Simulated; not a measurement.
Working through a ladder of methods at one geometry of C₂H₇BBrN, SMILES CNBCBr

With the program, Python API.

At the Python prompt:
```pycon
>>> from pathlib import Path
>>> import dft
>>> import numpy as np
>>> geometry_ang = [
...     ("C", (-1.024, 0.7398, 0.962)),
...     ("N", (0.2534, 0.2113, 1.167)),
...     ("B", (0.9166, -0.032, -0.1887)),
...     ("C", (0.5502, -1.2034, -1.1321)),
...     ("Br", (-0.0946, -0.488, -2.8409)),
...     ("H", (-1.5438, 1.0128, 1.9318)),
...     ("H", (-0.9866, 1.7421, 0.3842)),
...     ("H", (-1.688, 0.0813, 0.4056)),
...     ("H", (0.8277, 0.9485, 1.7182)),
...     ("H", (1.902, 0.6047, -0.4503)),
...     ("H", (-0.3765, -1.7674, -0.644)),
...     ("H", (1.3407, -1.9048, -1.2788)),
... ]
>>> geometry = dft.Crystal.molecule()
>>> for symbol, xyz in geometry_ang:
...     geometry = geometry.atom(symbol, xyz)
...
>>> calc = geometry.calculation().basis(gaussian="def2-SVP")
>>> print("functional    E (Ha)        dipole (D)   HOMO (eV)  LUMO (eV)")
functional    E (Ha)        dipole (D)   HOMO (eV)  LUMO (eV)
>>> for name in ["r2scan", "b3lyp", "cam_b3lyp", "hf"]:
...     report = calc.functional(name).forces().orbitals().run(threads=1, backend="cpu", runs_dir="runs").report
...     lines = Path(report["orbitals_path"]).read_text().splitlines()
...     field_of = lambda key: [line.split("=")[1].strip() for line in lines if line.startswith(key)]
...     orbitals = [(27.211386 * float(e), s, float(n)) for e, s, n in zip(field_of("Ene="), field_of("Spin="), field_of("Occup="))]
...     homo = max(e for e, _, n in orbitals if n > 0.5)
...     lumo = min(e for e, _, n in orbitals if n < 0.5)
...     dipole = 4.803205 * np.linalg.norm(report["charge_distribution"]["dipole_moment_e_ang"])
...     print(f"{name:10s} {report['free_energy_ev'] / 27.211386246:14.6f} {dipole:9.3f} {homo:11.3f} {lumo:10.3f}")
...
r2scan       -2733.630034     1.586      -5.939     -1.964
b3lyp        -2733.775098     1.453      -6.757     -1.396
cam_b3lyp    -2733.769783     1.463      -8.360     -0.029
hf           -2730.914130     1.519     -10.362      2.561
```

Caveats:
- Total energies depend on the basis set; only differences at equal settings carry meaning.
- The geometry is a force-field or estimated start, not a minimum of this method, and the basis set is short of its limit. A lower total doesn't mark the better method: functionals have no common bound, and MP2 and coupled cluster aren't variational.
- b3lyp holds the VWN-RPA fit, as in Gaussian; the form of ORCA and Turbomole is b3lyp5.
- Levels such as HOMO and LUMO are orbital energies: with these approximate functionals they aren't the ionisation energy and electron affinity, and their gap isn't the fundamental gap.
- It ran for 29 s on 1 thread of Arm Neoverse V1, with other jobs on the host, peak memory 0.42 GiB.
